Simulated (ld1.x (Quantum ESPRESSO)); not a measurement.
# Promethium: generating and testing a TM potential, part 2 of 2

Task: generate the file, and judge it by its errors in other configurations, its logarithmic derivatives, its ghosts and its cutoff.

ld1.x (Quantum ESPRESSO) 7.5; PBE, scalar-relativistic. The steps go on from the part before.

## 3. Testing the new file in other configurations

Input file Pm.test.in:

```
 &input
   title='Pm', zed=61., rel=1, dft='PBE', iswitch=2,
   config='[Xe] 4f5 5d0 6s2 6p0'
 /
 &test
   file_pseudo='Pm.UPF', nconf=8,
   configts(1)='4f5 5s2 5p6 5d0 6s2 6p0',
   configts(2)='4f5 5s2 5p6 5d0 6s1 6p0',
   configts(3)='4f5 5s2 5p6 5d0 6s0 6p0',
   configts(4)='4f4 5s2 5p6 5d0 6s0 6p0',
   configts(5)='4f3 5s2 5p6 5d0 6s0 6p0',
   configts(6)='4f5 5s2 5p6 5d0 6s0 6p2',
   configts(7)='4f4 5s2 5p6 5d0 6s2 6p0',
   configts(8)='4f5 5s2 5p6 5d0 6s1.5 6p0'
 /
```

Command:

```console
$ ld1.x < Pm.test.in > Pm.test.out
```

Pm.test.out, the pseudopotential blocks, each with the warnings that came before it:

```text
     ---------------------- Testing the pseudopotential ----------------------

     Pm
     scalar relativistic calculation

     atomic number is 61.00   valence charge is 15.00
     dft =PBE   lsd =0 sic =0 latt =0  beta=0.20 tr2=1.0E-14
     mesh =1259 r(mesh) = 100.89962 xmin = -7.00 dx = 0.01250

     n l     nl             e AE (Ry)        e PS (Ry)    De AE-PS (Ry)
     4 3     4F   1( 5.00)       -0.15819       -0.15819       -0.00000
     1 0     5S   1( 2.00)       -3.07751       -3.07752        0.00000
     2 1     5P   1( 6.00)       -1.66629       -1.66629        0.00000
     3 2     5D   1( 0.00)       -0.13249       -0.13249        0.00000
     2 0     6S   1( 2.00)       -0.26032       -0.26220        0.00188
     3 1     6P   1( 0.00)       -0.08965       -0.09067        0.00101

     eps = 5.1E-15  iter = 29

     Etot =  -20041.139296 Ry,  -10020.569648 Ha, -272673.591102 eV
     Etotps =  -134.920097 Ry,     -67.460048 Ha,   -1835.681430 eV

     Ekin =     118.668820 Ry,      59.334410 Ha,    1614.571548 eV
     Encl =    -385.979383 Ry,    -192.989691 Ha,   -5251.517036 eV
     Ehrt =     122.229843 Ry,      61.114921 Ha,    1663.021731 eV
     Ecxc =     -15.911215 Ry,      -7.955608 Ha,    -216.483109 eV
     Epseu=      26.071839 Ry,      13.035919 Ha,     354.725436 eV

     ---------------------- End of pseudopotential test ----------------------

     ---------------------- Testing the pseudopotential ----------------------

     Pm
     [...]
     n l     nl             e AE (Ry)        e PS (Ry)    De AE-PS (Ry)
     4 3     4F   1( 5.00)       -0.59916       -0.60145        0.00229
     1 0     5S   1( 2.00)       -3.52342       -3.52473        0.00131
     2 1     5P   1( 6.00)       -2.11112       -2.11235        0.00123
     3 2     5D   1( 0.00)       -0.53395       -0.53501        0.00105
     2 0     6S   1( 1.00)       -0.61079       -0.61413        0.00334
     3 1     6P   1( 0.00)       -0.38764       -0.39023        0.00259

     eps = 4.4E-16  iter = 21

     Etot =  -20040.707645 Ry,  -10020.353822 Ha, -272667.718180 eV
     Etotps =  -134.485721 Ry,     -67.242860 Ha,   -1829.771445 eV
     dEtot_ae =       0.431652 Ry
     dEtot_ps =       0.434376 Ry,   Delta E=      -0.002724 Ry

     [...]
     ---------------------- End of pseudopotential test ----------------------

     ---------------------- Testing the pseudopotential ----------------------

     Pm
     [...]
     n l     nl             e AE (Ry)        e PS (Ry)    De AE-PS (Ry)
     4 3     4F   1( 5.00)       -1.11651       -1.12270        0.00619  !
     1 0     5S   1( 2.00)       -4.04600       -4.04945        0.00345
     2 1     5P   1( 6.00)       -2.62929       -2.63237        0.00309
     3 2     5D   1( 0.00)       -0.99993       -1.00217        0.00224
     2 0     6S   1( 0.00)       -0.99884       -1.00448        0.00564  !
     3 1     6P   1( 0.00)       -0.71435       -0.71980        0.00544  !

     eps = 4.7E-15  iter = 23

     Etot =  -20039.903542 Ry,  -10019.951771 Ha, -272656.777801 eV
     Etotps =  -133.676961 Ry,     -66.838481 Ha,   -1818.767710 eV
     dEtot_ae =       1.235755 Ry
     dEtot_ps =       1.243135 Ry,   Delta E=      -0.007381 Ry

     [...]
     ---------------------- End of pseudopotential test ----------------------

     Warning: n=3, l=1 expected 1 nodes, found 2
     Warning: n=3, l=2 expected 0 nodes, found 1
     ---------------------- Testing the pseudopotential ----------------------

     Pm
     [...]
     n l     nl             e AE (Ry)        e PS (Ry)    De AE-PS (Ry)
     4 3     4F   1( 4.00)       -2.32653       -2.31484       -0.01168  !
     1 0     5S   1( 2.00)       -5.09144       -5.10119        0.00974  !
     2 1     5P   1( 6.00)       -3.60435       -3.61353        0.00918  !
     3 2     5D   1( 0.00)       -1.78589       -1.78589        0.00000
     2 0     6S   1( 0.00)       -1.59068       -1.60307        0.01239  !
     3 1     6P   1( 0.00)       -1.22427       -1.22427        0.00000

     eps = 5.4E-15  iter = 26

     Etot =  -20038.198647 Ry,  -10019.099323 Ha, -272633.581522 eV
     Etotps =  -131.975129 Ry,     -65.987565 Ha,   -1795.613111 eV
     dEtot_ae =       2.940650 Ry
     dEtot_ps =       2.944967 Ry,   Delta E=      -0.004317 Ry

     [...]
     ---------------------- End of pseudopotential test ----------------------

     Warning: n=2, l=0 expected 1 nodes, found 2
     ---------------------- Testing the pseudopotential ----------------------

     Pm
     [...]
     n l     nl             e AE (Ry)        e PS (Ry)    De AE-PS (Ry)
     4 3     4F   1( 3.00)       -3.73840       -3.67248       -0.06592  !
     1 0     5S   1( 2.00)       -6.25274       -6.26481        0.01207  !
     2 1     5P   1( 6.00)       -4.68580       -4.69922        0.01342  !
     3 2     5D   1( 0.00)       -2.68452       -3.18759        0.50306  !
     2 0     6S   1( 0.00)       -2.25992       -2.25992        0.00000
     3 1     6P   1( 0.00)       -1.81826       -1.81826        0.00000

     eps = 6.1E-15  iter = 22

     Etot =  -20035.177748 Ry,  -10017.588874 Ha, -272592.480102 eV
     Etotps =  -128.992692 Ry,     -64.496346 Ha,   -1755.034979 eV
     dEtot_ae =       5.961549 Ry
     dEtot_ps =       5.927405 Ry,   Delta E=       0.034144 Ry

     [...]
     ---------------------- End of pseudopotential test ----------------------

     ---------------------- Testing the pseudopotential ----------------------

     Pm
     [...]
     n l     nl             e AE (Ry)        e PS (Ry)    De AE-PS (Ry)
     4 3     4F   1( 5.00)       -0.33170       -0.33185        0.00015
     1 0     5S   1( 2.00)       -3.25790       -3.25659       -0.00131
     2 1     5P   1( 6.00)       -1.84411       -1.84257       -0.00154
     3 2     5D   1( 0.00)       -0.26395       -0.26293       -0.00102
     2 0     6S   1( 0.00)       -0.35318       -0.35498        0.00180
     3 1     6P   1( 2.00)       -0.16492       -0.16594        0.00102

     eps = 5.0E-15  iter = 30

     Etot =  -20040.780176 Ry,  -10020.390088 Ha, -272668.705022 eV
     Etotps =  -134.559167 Ry,     -67.279583 Ha,   -1830.770733 eV
     dEtot_ae =       0.359120 Ry
     dEtot_ps =       0.360930 Ry,   Delta E=      -0.001809 Ry

     [...]
     ---------------------- End of pseudopotential test ----------------------

     ---------------------- Testing the pseudopotential ----------------------

     Pm
     [...]
     n l     nl             e AE (Ry)        e PS (Ry)    De AE-PS (Ry)
     4 3     4F   1( 4.00)       -1.17081       -1.14766       -0.02314  !
     1 0     5S   1( 2.00)       -3.94245       -3.94390        0.00145
     2 1     5P   1( 6.00)       -2.46864       -2.47049        0.00185
     3 2     5D   1( 0.00)       -0.73773       -0.75205        0.01432  !
     2 0     6S   1( 2.00)       -0.72188       -0.72629        0.00441
     3 1     6P   1( 0.00)       -0.46059       -0.46059        0.00000

     eps = 3.4E-15  iter = 21

     Etot =  -20040.497911 Ry,  -10020.248956 Ha, -272664.864612 eV
     Etotps =  -134.290413 Ry,     -67.145206 Ha,   -1827.114145 eV
     dEtot_ae =       0.641385 Ry
     dEtot_ps =       0.629684 Ry,   Delta E=       0.011701 Ry

     [...]
     ---------------------- End of pseudopotential test ----------------------

     ---------------------- Testing the pseudopotential ----------------------

     Pm
     [...]
     n l     nl             e AE (Ry)        e PS (Ry)    De AE-PS (Ry)
     4 3     4F   1( 5.00)       -0.36809       -0.36905        0.00096
     1 0     5S   1( 2.00)       -3.28977       -3.29033        0.00056
     2 1     5P   1( 6.00)       -1.87832       -1.87886        0.00054
     3 2     5D   1( 0.00)       -0.32406       -0.32455        0.00049
     2 0     6S   1( 1.50)       -0.42999       -0.43251        0.00253
     3 1     6P   1( 0.00)       -0.23267       -0.23437        0.00170

     eps = 7.7E-15  iter = 36

     Etot =  -20040.967306 Ry,  -10020.483653 Ha, -272671.251051 eV
     Etotps =  -134.746940 Ry,     -67.373470 Ha,   -1833.325520 eV
     dEtot_ae =       0.171991 Ry
     dEtot_ps =       0.173156 Ry,   Delta E=      -0.001166 Ry

     [...]
     ---------------------- End of pseudopotential test ----------------------
```

The tests as a table, with energies relative to 4f5 5s2 5p6 5d0 6s2 6p0. A star marks tests that logged a warning. The frozen-core shift comes from a second all-electron run, not shown, with the core orbitals held at their reference shape; it is that run's ΔE less the relaxed one.

```csv
valence configuration,charge,ΔE all-electron (eV),error AE − PS (meV),frozen-core shift (meV)
4f5 5s2 5p6 5d0 6s1 6p0,+1,5.873,-37,+2.6
4f5 5s2 5p6 5d0 6s0 6p0,+2,16.813,-100,+6.7
4f4 5s2 5p6 5d0 6s0 6p0 *,+3,40.010,-59,+84
4f3 5s2 5p6 5d0 6s0 6p0 *,+4,81.111,+465,+733
4f5 5s2 5p6 5d0 6s0 6p2,0,4.886,-25,+2.3
4f4 5s2 5p6 5d0 6s2 6p0,+1,8.726,+159,+73
4f5 5s2 5p6 5d0 6s1.5 6p0,+0.5,2.340,-16,+1.1
```

## 4. Does it scatter like the atom?

Taken from the files of the generation run. The phase is arctan(r·u′/u) with u = r·R, unwrapped, with energies in Ry. A pole is an energy at which the radial function vanishes at the test radius. The pseudo phase is shifted by a multiple of π to meet the all-electron one at the reference energy. Levels narrower than the energy grid can be missing from the poles. The last column is the largest difference on the grid between −1 and +1 Ry.

| channel | radius (bohr) | reference (Ry) | poles AE | poles PS | window around the reference with phases within 0.05 rad (Ry) | largest difference near zero (rad) |
| --- | --- | --- | --- | --- | --- | --- |
| s | 4.09 | -3.08 | -3.07, 0.58, 4.29 | -3.07, 0.56, 4.09 | below 1.8 | 0.022 |
| p | 4.09 | -1.67 | -1.65, 1.28 | -1.65, 1.24, 4.87 | below 2.3 | 0.040 |
| d | 4.09 | -0.13 | 0.12, 2.64 | 0.11, 0.43, 2.79 | below 0.4 | 3.106 |
| f | 4.09 | -0.16 | -0.14, 1.80, 4.73 | -0.14, 1.86 | below 2.5 | 0.036 |

Phases (rad) along the scan:

| E (Ry) | d AE | d PS | f AE | f PS |
| --- | --- | --- | --- | --- |
| -5.00 | 1.460 | 1.460 | 1.465 | 1.465 |
| -4.48 | 1.454 | 1.454 | 1.459 | 1.459 |
| -3.96 | 1.446 | 1.446 | 1.453 | 1.453 |
| -3.44 | 1.437 | 1.437 | 1.445 | 1.445 |
| -2.92 | 1.425 | 1.425 | 1.435 | 1.435 |
| -2.40 | 1.409 | 1.409 | 1.423 | 1.423 |
| -1.88 | 1.387 | 1.387 | 1.407 | 1.407 |
| -1.36 | 1.351 | 1.351 | 1.384 | 1.384 |
| -0.84 | 1.275 | 1.275 | 1.348 | 1.348 |
| -0.32 | 0.827 | 0.826 | 1.265 | 1.265 |
| 0.20 | -1.642 | -1.646 | -1.976 | -1.975 |
| 0.72 | -1.967 | -5.073 | -2.828 | -2.796 |
| 1.24 | -3.621 | -6.529 | -4.451 | -4.434 |
| 1.76 | -4.503 | -7.609 | -4.700 | -4.687 |
| 2.28 | -4.657 | -7.779 | -4.838 | -4.813 |
| 2.80 | -4.734 | -7.856 | -5.158 | -5.019 |
| 3.32 | -4.804 | -7.915 | -7.355 | -6.786 |
| 3.84 | -4.918 | -7.988 | -7.720 | -7.649 |
| 4.36 | -5.449 | -8.149 | -7.813 | -7.777 |
| 4.88 | -7.465 | -9.373 | -7.869 | -7.836 |

## 5. Cutoff and ghost test in a Bessel basis

A separate test, outside the generator: the pseudo-atom's Hamiltonian at the reference potential is diagonalised in spherical Bessel functions j_l(qr) that vanish at 20 bohr, with q² up to the cutoff.

All-electron valence levels (Ry): 5s -3.0775, 6s -0.2603, 5p -1.6663, 6p -0.0896, 5d -0.1325, 4f -0.1582. The lowest levels of each channel (Ry) by cutoff; the last column sums, over occupied levels, occupation times the distance from the level at 400 Ry. A positive value at high cutoff is not a bound level.

| cutoff (Ry) | s #1 | s #2 | s #3 | p #1 | p #2 | p #3 | d #1 | f #1 | Σ f·Δε (mRy) |
| --- | --- | --- | --- | --- | --- | --- | --- | --- | --- |
| 8 | -2.9811 | -0.2852 | -0.0044 | -1.6317 | -0.0868 | 0.0473 | -0.1207 | 0.0901 | 1687.5 |
| 15 | -3.0361 | -0.3033 | -0.0119 | -1.6658 | -0.0914 | 0.0455 | -0.1325 | 0.0901 | 1409.3 |
| 25 | -7.5024 | -3.0438 | -0.2609 | -1.6663 | -0.0916 | 0.0454 | -0.1325 | 0.0901 | 1311.6 |
| 40 | -19.8017 | -3.0750 | -0.2611 | -1.6663 | -0.0970 | 0.0423 | -0.1325 | 0.0901 | 1248.4 |
| 55 | -24.6164 | -3.0772 | -0.2611 | -4.2531 | -1.6663 | -0.0900 | -0.1325 | 0.0900 | 1243.7 |
| 70 | -26.1733 | -3.0774 | -0.2616 | -7.5030 | -1.6663 | -0.0904 | -0.1325 | 0.0900 | 1242.3 |
| 100 | -26.7088 | -3.0775 | -0.2621 | -9.7581 | -1.6663 | -0.0906 | -0.1325 | -0.0328 | 626.8 |
| 140 | -26.7278 | -3.0775 | -0.2622 | -9.9623 | -1.6663 | -0.0906 | -0.1325 | -0.1519 | 31.5 |
| 160 | -26.7294 | -3.0775 | -0.2622 | -9.9642 | -1.6663 | -0.0906 | -0.1325 | -0.1575 | 3.5 |
| 200 | -26.7327 | -3.0775 | -0.2622 | -9.9653 | -1.6663 | -0.0906 | -0.1325 | -0.1579 | 1.3 |
| 230 | -26.7335 | -3.0775 | -0.2622 | -9.9669 | -1.6663 | -0.0906 | -0.1325 | -0.1580 | 0.7 |
| 300 | -26.7337 | -3.0775 | -0.2622 | -9.9676 | -1.6663 | -0.0906 | -0.1325 | -0.1582 | 0.0 |
| 400 | -26.7337 | -3.0775 | -0.2622 | -9.9676 | -1.6663 | -0.0906 | -0.1325 | -0.1582 | 0.0 |

The sum stays within 10 mRy from 160 Ry and within 1 mRy from 230 Ry. The sum leaves out empty levels, which can need more. Ghost test: ghost states, bound below the all-electron valence or empty levels of the same l: s at -363.7 eV, p at -135.6 eV.

## 6. Outcome

This closing draws on all 2 parts.

| quantity | value |
| --- | --- |
| cutoffs for 10 and 1 mRy, occupied levels | 160 Ry and 230 Ry |
| bound ghosts | s at -363.73 eV, p at -135.62 eV |
| largest miss of a reference level | 26 meV (6s) |
| largest test error (AE − PS) | +465 meV, for 4f3 5s2 5p6 5d0 6s0 6p0 (one of 2 tests with a warning) |
| largest phase difference near zero energy, channels read | 3.106 rad |

In words: A bound ghost (s, p) makes it unfit for use: electrons can fall into a state that the atom doesn't have. By total energies transferability is poor: the largest error is 465 meV on 81.1 eV, for 4f3 5s2 5p6 5d0 6s0 6p0. That test lies far up in energy; among those under 40 eV, nearer to bonding, the largest error is 159 meV. The potential is very hard: the looser tolerance needs 160 Ry. The slowest occupied level is 4f: taken alone it needs 160 Ry to come within 1 mRy, against 60 Ry for 6s. Near zero energy the largest phase difference among the channels read is 3.11 rad, in the d channel. A step near π is an extra or missing state, not a misfit of shape. These are tests on the free atom; a crystal test is still owed.

Cost: the calculation behind this needed 6.4 s on one thread (processor not recorded).
